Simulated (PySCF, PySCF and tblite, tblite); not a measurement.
# C₆H₁₁N: a scan of pyramidal angle, part 3 of 4

PySCF and tblite. Atoms count from 0.

### 14 Couplings, coordinate held at 45.7: B3LYP/pcJ-1+6-31G*

Job settings and geometry (Å):

```
{"job": {"kind": "j", "xc": "B3LYP", "basis": {"default": "6-31G*", "H": "pcJ-1", "N": "pcJ-1"}, "nuclei": ["H", "N"], "every": 2, "pop": false}, "charge": 0, "multiplicity": 1}
C      2.331242    -0.008071    -0.184998
C      1.263539     1.072440    -0.016532
C      0.352914    -0.036402     0.533207
C     -0.934636    -0.255938    -0.214712
C     -2.090793    -0.937675     0.452810
C     -2.155566     0.529623     0.160953
N      1.379439    -1.079182     0.217099
H      2.686266    -0.158988    -1.206702
H      3.196093     0.099683     0.472649
H      1.506495     1.868116     0.683823
H      0.909769     1.506172    -0.948371
H      0.143015     0.063633     1.603598
H     -0.774888    -0.466168    -1.264322
H     -2.699260    -1.608755    -0.132786
H     -1.974441    -1.246695     1.480542
H     -2.809593     0.872871    -0.625737
H     -2.079777     1.216965     0.990360
H      1.706254    -1.440818     1.108614
```

Output:

```text
coarse grid: 14400 points
cycle   1  E = -289.9280138259  dE =  9.318e-01  |g| = 4.851e-01  |ddm| = 3.497e+00
cycle   2  E = -289.9071120180  dE =  2.090e-02  |g| = 5.823e-01  |ddm| = 1.119e+00
cycle   3  E = -289.9914193522  dE = -8.431e-02  |g| = 6.209e-02  |ddm| = 6.192e-01
cycle   4  E = -289.9919507025  dE = -5.314e-04  |g| = 3.261e-02  |ddm| = 6.550e-02
cycle   5  E = -289.9921713624  dE = -2.207e-04  |g| = 6.678e-03  |ddm| = 3.285e-02
cycle   6  E = -289.9921804676  dE = -9.105e-06  |g| = 1.119e-03  |ddm| = 6.920e-03
final grid: 137336 points
cycle   7  E = -289.9531553933  dE = -5.764e-05  |g| = 8.169e-03  |ddm| = 2.816e-02
cycle   8  E = -289.9531467461  dE =  8.647e-06  |g| = 1.002e-02  |ddm| = 1.756e-02
cycle   9  E = -289.9531729863  dE = -2.624e-05  |g| = 6.403e-04  |ddm| = 1.022e-02
cycle  10  E = -289.9531730549  dE = -6.862e-08  |g| = 3.380e-04  |ddm| = 8.877e-04
cycle  11  E = -289.9531730808  dE = -2.590e-08  |g| = 5.069e-05  |ddm| = 2.908e-04
cycle  12  E = -289.9531730813  dE = -4.820e-10  |g| = 1.830e-05  |ddm| = 5.453e-05
converged SCF energy = -289.9531730813

Indirect spin-spin couplings (Hz)
  i      j    bonds     total        FC       PSO       DSO        SD
  6 N    7 H    2     -6.614    -6.440    -0.244     0.060     0.010
  6 N    8 H    2      0.060     0.279    -0.316     0.112    -0.015
  6 N    9 H    3     -1.448    -1.613    -0.078     0.191     0.053
  6 N   10 H    3     -0.021    -0.106    -0.090     0.137     0.039
  6 N   11 H    2      0.142     0.308    -0.231     0.072    -0.007
  6 N   12 H    3     -1.490    -1.485     0.064    -0.074     0.005
  6 N   15 H    4     -0.400    -0.452    -0.055     0.117    -0.009
  6 N   16 H    4      0.435     0.405    -0.049     0.098    -0.019
  6 N   17 H    1    -56.490   -53.203    -2.792    -0.346    -0.149
  7 H    8 H    2    -10.228    -9.665     1.778    -2.341         -
  7 H    9 H    3      5.508     6.256     1.472    -2.220         -
  7 H   10 H    3     10.725    10.651    -0.074     0.148         -
  7 H   11 H    4     -1.168    -0.450     1.659    -2.377         -
  7 H   13 H    6     -0.157     0.033     0.539    -0.730         -
  7 H   14 H    6     -0.214     0.029     0.747    -0.990         -
  7 H   15 H    6     -0.193     0.006     0.497    -0.696         -
  7 H   16 H    6     -0.221     0.042     0.691    -0.954         -
  7 H   17 H    3      6.316     6.752     2.356    -2.792         -
  8 H    9 H    3     11.371    11.315     0.004     0.052         -
  8 H   10 H    3      6.878     7.671     1.556    -2.349         -
  8 H   11 H    4     -0.633    -0.371     0.502    -0.765         -
  8 H   12 H    5     -0.262     0.120     1.019    -1.401         -
  8 H   13 H    6     -0.244     0.034     0.792    -1.070         -
  8 H   15 H    6     -0.255     0.046     0.775    -1.076         -
  8 H   16 H    6     -0.193     0.015     0.562    -0.770         -
  8 H   17 H    3     12.769    12.560    -0.329     0.538         -
  9 H   10 H    2    -12.699   -12.271     1.888    -2.316         -
  9 H   11 H    3     10.247    10.075    -0.213     0.385         -
  9 H   12 H    4     -0.644    -0.171     1.015    -1.488         -
  9 H   13 H    5     -0.525    -0.158     0.897    -1.264         -
  9 H   14 H    5     -0.270    -0.072     0.500    -0.698         -
  9 H   15 H    5     -0.236     0.007     0.509    -0.752         -
  9 H   16 H    5      0.252     0.154    -0.300     0.398         -
  9 H   17 H    4      0.323     0.717     0.897    -1.291         -
 10 H   11 H    3      5.934     6.666     1.471    -2.203         -
 10 H   12 H    4      0.154    -0.274    -0.991     1.419         -
 10 H   13 H    5     -0.296    -0.038     0.653    -0.911         -
 10 H   14 H    5     -0.400    -0.062     0.784    -1.122         -
 10 H   17 H    4     -1.961    -1.371     2.139    -2.730         -
 11 H   12 H    3      8.380     9.311     1.733    -2.663         -
 11 H   13 H    4     -0.715    -0.251     1.019    -1.482         -
 11 H   14 H    4      0.170    -0.384    -1.266     1.820         -
 11 H   15 H    4     -0.800    -0.320     1.080    -1.560         -
 11 H   16 H    4      0.220    -0.261    -1.068     1.549         -
 11 H   17 H    3     11.281    10.957    -0.593     0.917         -
 12 H   13 H    3      8.816     8.807     0.155    -0.146         -
 12 H   14 H    3      4.190     5.042     1.797    -2.649         -
 12 H   15 H    3      9.263     9.261     0.180    -0.178         -
 12 H   16 H    3      4.697     5.546     1.812    -2.661         -
 12 H   17 H    4     -0.332    -0.167     1.686    -1.851         -
 13 H   14 H    2     -6.765    -6.144     2.321    -2.943         -
 13 H   15 H    3      9.664     9.734     0.399    -0.468         -
 13 H   16 H    3      5.305     6.182     1.911    -2.787         -
 13 H   17 H    5     -0.193     0.008     0.673    -0.874         -
 14 H   15 H    3      5.239     6.114     1.909    -2.784         -
 14 H   16 H    3     10.272    10.298     0.263    -0.288         -
 15 H   16 H    2     -6.643    -6.035     2.325    -2.933         -
 15 H   17 H    5     -0.466    -0.139     1.096    -1.423         -
 16 H   17 H    5     -0.250    -0.068     0.665    -0.847         -
```

Run time: 29 s. Hardware: 1 thread of AMD EPYC 7R13, shared host; peak memory 1 GiB.

This run: HOMO -6.24 eV, LUMO 1.04 eV; dipole 1.54 D.

### 15 Couplings, coordinate held at -0: B3LYP/pcJ-1+6-31G*

Job settings and geometry (Å):

```
{"job": {"kind": "j", "xc": "B3LYP", "basis": {"default": "6-31G*", "H": "pcJ-1", "N": "pcJ-1"}, "nuclei": ["H", "N"], "every": 2, "pop": false}, "charge": 0, "multiplicity": 1}
C      2.349987     0.014801    -0.149534
C      1.281802     1.112019    -0.008856
C      0.349155     0.045224     0.608305
C     -0.906427    -0.251509    -0.179728
C     -2.059467    -0.947667     0.479410
C     -2.165261     0.503216     0.126078
N      1.419060    -0.898067     0.443667
H      2.638400    -0.221991    -1.183991
H      3.266354     0.185534     0.433179
H      1.551646     1.921662     0.662885
H      0.923198     1.521022    -0.949536
H      0.075085     0.239113     1.658428
H     -0.709699    -0.497318    -1.216369
H     -2.627168    -1.661428    -0.097778
H     -1.963156    -1.210319     1.522144
H     -2.810225     0.791372    -0.689593
H     -2.133172     1.224140     0.929049
H      1.490931    -1.868098     0.667142
```

Output:

```text
coarse grid: 14400 points
cycle   1  E = -289.9233368171  dE =  1.021e+00  |g| = 4.925e-01  |ddm| = 3.537e+00
cycle   2  E = -289.8946212765  dE =  2.872e-02  |g| = 6.188e-01  |ddm| = 1.088e+00
cycle   3  E = -289.9878493762  dE = -9.323e-02  |g| = 5.149e-02  |ddm| = 6.176e-01
cycle   4  E = -289.9881657579  dE = -3.164e-04  |g| = 3.339e-02  |ddm| = 6.846e-02
cycle   5  E = -289.9884072036  dE = -2.414e-04  |g| = 4.670e-03  |ddm| = 3.202e-02
cycle   6  E = -289.9884116607  dE = -4.457e-06  |g| = 7.818e-04  |ddm| = 4.817e-03
final grid: 137336 points
cycle   7  E = -289.9488618714  dE = -5.578e-05  |g| = 7.575e-03  |ddm| = 2.854e-02
cycle   8  E = -289.9488546995  dE =  7.172e-06  |g| = 9.269e-03  |ddm| = 1.649e-02
cycle   9  E = -289.9488770127  dE = -2.231e-05  |g| = 5.048e-04  |ddm| = 9.484e-03
cycle  10  E = -289.9488770477  dE = -3.498e-08  |g| = 3.136e-04  |ddm| = 7.610e-04
cycle  11  E = -289.9488770704  dE = -2.270e-08  |g| = 4.235e-05  |ddm| = 3.021e-04
cycle  12  E = -289.9488770707  dE = -3.747e-10  |g| = 1.260e-05  |ddm| = 5.385e-05
converged SCF energy = -289.9488770707

Indirect spin-spin couplings (Hz)
  i      j    bonds     total        FC       PSO       DSO        SD
  6 N    7 H    2     -0.594    -0.488    -0.202     0.087     0.009
  6 N    8 H    2     -0.604    -0.490    -0.209     0.090     0.004
  6 N    9 H    3     -2.732    -2.773    -0.151     0.159     0.033
  6 N   10 H    3     -2.278    -2.328    -0.141     0.157     0.033
  6 N   11 H    2     -0.545    -0.464    -0.146     0.049     0.016
  6 N   12 H    3     -0.796    -0.805     0.077    -0.045    -0.022
  6 N   15 H    4     -0.559    -0.611    -0.051     0.122    -0.019
  6 N   16 H    4      0.380     0.329    -0.037     0.093    -0.006
  6 N   17 H    1   -102.251   -98.834    -2.484    -0.440    -0.493
  7 H    8 H    2     -4.304    -3.786     1.727    -2.245         -
  7 H    9 H    3      4.500     5.257     1.507    -2.263         -
  7 H   10 H    3      9.373     9.300    -0.097     0.170         -
  7 H   11 H    4      1.117     1.805     1.682    -2.370         -
  7 H   13 H    6     -0.183    -0.003     0.475    -0.656         -
  7 H   14 H    6     -0.257    -0.015     0.715    -0.957         -
  7 H   15 H    6     -0.220    -0.028     0.462    -0.654         -
  7 H   16 H    6     -0.260     0.004     0.682    -0.946         -
  7 H   17 H    3     -1.728    -1.539     1.625    -1.814         -
  8 H    9 H    3      9.502     9.448    -0.044     0.098         -
  8 H   10 H    3      4.256     5.000     1.484    -2.228         -
  8 H   11 H    4     -1.033    -0.716     0.715    -1.033         -
  8 H   12 H    5     -0.313     0.053     0.990    -1.356         -
  8 H   13 H    6     -0.208     0.069     0.786    -1.063         -
  8 H   15 H    6     -0.212     0.084     0.772    -1.067         -
  8 H   16 H    6     -0.181     0.038     0.601    -0.819         -
  8 H   17 H    3     -1.640    -1.453     1.627    -1.814         -
  9 H   10 H    2    -11.944   -11.494     1.893    -2.344         -
  9 H   11 H    3      8.540     8.383    -0.240     0.397         -
  9 H   12 H    4     -0.610    -0.145     1.035    -1.500         -
  9 H   13 H    5     -0.515    -0.148     0.904    -1.270         -
  9 H   14 H    5     -0.283    -0.077     0.529    -0.734         -
  9 H   15 H    5     -0.248     0.003     0.538    -0.789         -
  9 H   16 H    5      0.203     0.138    -0.216     0.281         -
  9 H   17 H    4      1.878     2.237     2.263    -2.622         -
 10 H   11 H    3      3.502     4.184     1.393    -2.074         -
 10 H   12 H    4      0.210    -0.225    -0.996     1.431         -
 10 H   13 H    5     -0.294    -0.038     0.644    -0.901         -
 10 H   14 H    5     -0.391    -0.056     0.781    -1.116         -
 10 H   17 H    4      2.009     2.375     2.277    -2.643         -
 11 H   12 H    3      7.852     8.748     1.748    -2.644         -
 11 H   13 H    4     -0.750    -0.286     1.044    -1.508         -
 11 H   14 H    4      0.160    -0.378    -1.225     1.762         -
 11 H   15 H    4     -0.796    -0.335     1.073    -1.535         -
 11 H   16 H    4      0.211    -0.323    -1.151     1.684         -
 11 H   17 H    3     -1.432    -1.316     1.470    -1.586         -
 12 H   13 H    3      8.814     8.803     0.150    -0.139         -
 12 H   14 H    3      4.190     5.035     1.800    -2.646         -
 12 H   15 H    3      9.110     9.113     0.179    -0.182         -
 12 H   16 H    3      4.521     5.368     1.810    -2.656         -
 13 H   14 H    2     -6.398    -5.774     2.329    -2.953         -
 13 H   15 H    3      9.689     9.756     0.392    -0.459         -
 13 H   16 H    3      5.306     6.182     1.915    -2.791         -
 14 H   15 H    3      5.114     5.985     1.910    -2.781         -
 14 H   16 H    3     10.270    10.291     0.259    -0.280         -
 15 H   16 H    2     -6.565    -5.953     2.332    -2.944         -
 15 H   17 H    5     -0.338    -0.026     0.974    -1.286         -
 16 H   17 H    5     -0.257    -0.014     0.934    -1.177         -
```

It took 29 s on 1 thread of AMD EPYC 7R13, shared host; peak memory 0.95 GiB.

Key values: HOMO -5.31 eV, LUMO 1.57 eV; dipole 0.13 D.

### 16 Couplings, coordinate held at -46.3: B3LYP/pcJ-1+6-31G*

Job settings and geometry (Å):

```
{"job": {"kind": "j", "xc": "B3LYP", "basis": {"default": "6-31G*", "H": "pcJ-1", "N": "pcJ-1"}, "nuclei": ["H", "N"], "every": 2, "pop": false}, "charge": 0, "multiplicity": 1}
C      2.381993    -0.003670     0.022427
C      1.317103     1.089192    -0.077941
C      0.359668     0.090567     0.591698
C     -0.904398    -0.229683    -0.154325
C     -2.014502    -0.969006     0.533227
C     -2.180397     0.479058     0.193155
N      1.405852    -0.980097     0.580431
H      2.851162    -0.304967    -0.915602
H      3.164847     0.202821     0.755569
H      1.517013     2.001769     0.477618
H      1.035582     1.344340    -1.098345
H      0.125787     0.349516     1.629453
H     -0.742293    -0.457292    -1.203534
H     -2.573755    -1.699305    -0.031835
H     -1.872297    -1.236625     1.568686
H     -2.852088     0.746357    -0.608195
H     -2.155909     1.197970     0.997917
H      1.148836    -1.598133    -0.186796
```

Output:

```text
coarse grid: 14400 points
cycle   1  E = -289.9309197024  dE =  9.299e-01  |g| = 4.760e-01  |ddm| = 3.488e+00
cycle   2  E = -289.9139783303  dE =  1.694e-02  |g| = 5.614e-01  |ddm| = 1.083e+00
cycle   3  E = -289.9919245613  dE = -7.795e-02  |g| = 6.090e-02  |ddm| = 5.830e-01
cycle   4  E = -289.9924252453  dE = -5.007e-04  |g| = 3.178e-02  |ddm| = 6.068e-02
cycle   5  E = -289.9926321426  dE = -2.069e-04  |g| = 6.810e-03  |ddm| = 2.998e-02
cycle   6  E = -289.9926416822  dE = -9.540e-06  |g| = 1.012e-03  |ddm| = 6.616e-03
final grid: 137336 points
cycle   7  E = -289.9532963360  dE = -5.907e-05  |g| = 7.983e-03  |ddm| = 2.798e-02
cycle   8  E = -289.9532886778  dE =  7.658e-06  |g| = 9.673e-03  |ddm| = 1.705e-02
cycle   9  E = -289.9533131843  dE = -2.451e-05  |g| = 5.870e-04  |ddm| = 9.776e-03
cycle  10  E = -289.9533132359  dE = -5.166e-08  |g| = 3.500e-04  |ddm| = 8.333e-04
cycle  11  E = -289.9533132627  dE = -2.677e-08  |g| = 5.329e-05  |ddm| = 2.938e-04
cycle  12  E = -289.9533132632  dE = -5.064e-10  |g| = 2.119e-05  |ddm| = 5.879e-05
converged SCF energy = -289.9533132632

Indirect spin-spin couplings (Hz)
  i      j    bonds     total        FC       PSO       DSO        SD
  6 N    7 H    2     -0.035     0.198    -0.315     0.109    -0.026
  6 N    8 H    2     -6.365    -6.170    -0.264     0.055     0.015
  6 N    9 H    3     -0.691    -0.829    -0.082     0.179     0.041
  6 N   10 H    3      0.145    -0.036    -0.034     0.158     0.057
  6 N   11 H    2     -6.879    -6.706    -0.203     0.012     0.018
  6 N   12 H    3     -0.448    -0.451    -0.025     0.003     0.024
  6 N   13 H    4     -0.157    -0.176    -0.056     0.059     0.015
  6 N   15 H    4     -0.474    -0.497    -0.083     0.128    -0.022
  6 N   17 H    1    -56.757   -53.463    -2.764    -0.369    -0.161
  7 H    8 H    2    -10.907   -10.338     1.782    -2.351         -
  7 H    9 H    3      4.234     4.964     1.431    -2.160         -
  7 H   10 H    3     11.659    11.593    -0.038     0.104         -
  7 H   11 H    4     -1.411    -0.695     1.654    -2.370         -
  7 H   14 H    6     -0.179     0.050     0.729    -0.958         -
  7 H   15 H    6     -0.164     0.057     0.558    -0.778         -
  7 H   16 H    6     -0.188     0.086     0.724    -0.997         -
  7 H   17 H    3     12.165    11.954    -0.308     0.520         -
  8 H    9 H    3      9.650     9.602     0.003     0.045         -
  8 H   10 H    3      8.341     9.158     1.593    -2.410         -
  8 H   11 H    4     -0.865    -0.670     0.387    -0.582         -
  8 H   13 H    6     -0.266     0.010     0.794    -1.070         -
  8 H   14 H    6     -0.152     0.003     0.556    -0.711         -
  8 H   15 H    6     -0.289     0.009     0.777    -1.075         -
  8 H   16 H    6     -0.195    -0.005     0.534    -0.724         -
  8 H   17 H    3      9.415     9.869     2.565    -3.019         -
  9 H   10 H    2    -12.586   -12.163     1.880    -2.304         -
  9 H   11 H    3      8.531     8.375    -0.199     0.355         -
  9 H   12 H    4     -0.559    -0.123     0.920    -1.356         -
  9 H   13 H    5     -0.515    -0.150     0.893    -1.258         -
  9 H   14 H    5     -0.281    -0.060     0.565    -0.785         -
  9 H   15 H    5     -0.223     0.008     0.477    -0.708         -
  9 H   17 H    4     -1.795    -1.134     1.975    -2.637         -
 10 H   11 H    3      7.015     7.773     1.515    -2.272         -
 10 H   12 H    4      0.189    -0.328    -1.180     1.697         -
 10 H   13 H    5     -0.319    -0.076     0.612    -0.854         -
 10 H   14 H    5     -0.394    -0.053     0.807    -1.148         -
 10 H   17 H    4     -0.474    -0.212     0.334    -0.595         -
 11 H   12 H    3      8.840     9.772     1.735    -2.667         -
 11 H   13 H    4     -0.768    -0.286     1.063    -1.545         -
 11 H   14 H    4      0.171    -0.321    -1.145     1.637         -
 11 H   15 H    4     -0.723    -0.256     1.039    -1.506         -
 11 H   16 H    4      0.250    -0.294    -1.200     1.743         -
 11 H   17 H    3      8.764     9.140     2.473    -2.849         -
 12 H   13 H    3      8.708     8.685     0.146    -0.123         -
 12 H   14 H    3      4.296     5.139     1.805    -2.649         -
 12 H   15 H    3      9.039     9.014     0.143    -0.117         -
 12 H   16 H    3      4.107     4.950     1.807    -2.650         -
 13 H   14 H    2     -6.762    -6.124     2.315    -2.953         -
 13 H   15 H    3      9.803     9.870     0.389    -0.456         -
 13 H   16 H    3      5.377     6.258     1.908    -2.789         -
 14 H   15 H    3      5.477     6.358     1.915    -2.796         -
 14 H   16 H    3     10.321    10.357     0.265    -0.301         -
 15 H   16 H    2     -6.607    -5.976     2.333    -2.963         -
 15 H   17 H    5     -0.319    -0.038     0.609    -0.890         -
 16 H   17 H    5     -0.361    -0.033     0.873    -1.201         -
```

Wall time 27 s (1 thread of AMD EPYC 7R13, shared host); peak memory 0.97 GiB.

Key values: HOMO -6.06 eV, LUMO 1.15 eV; dipole 1.76 D.

[end of part 3 of 4]
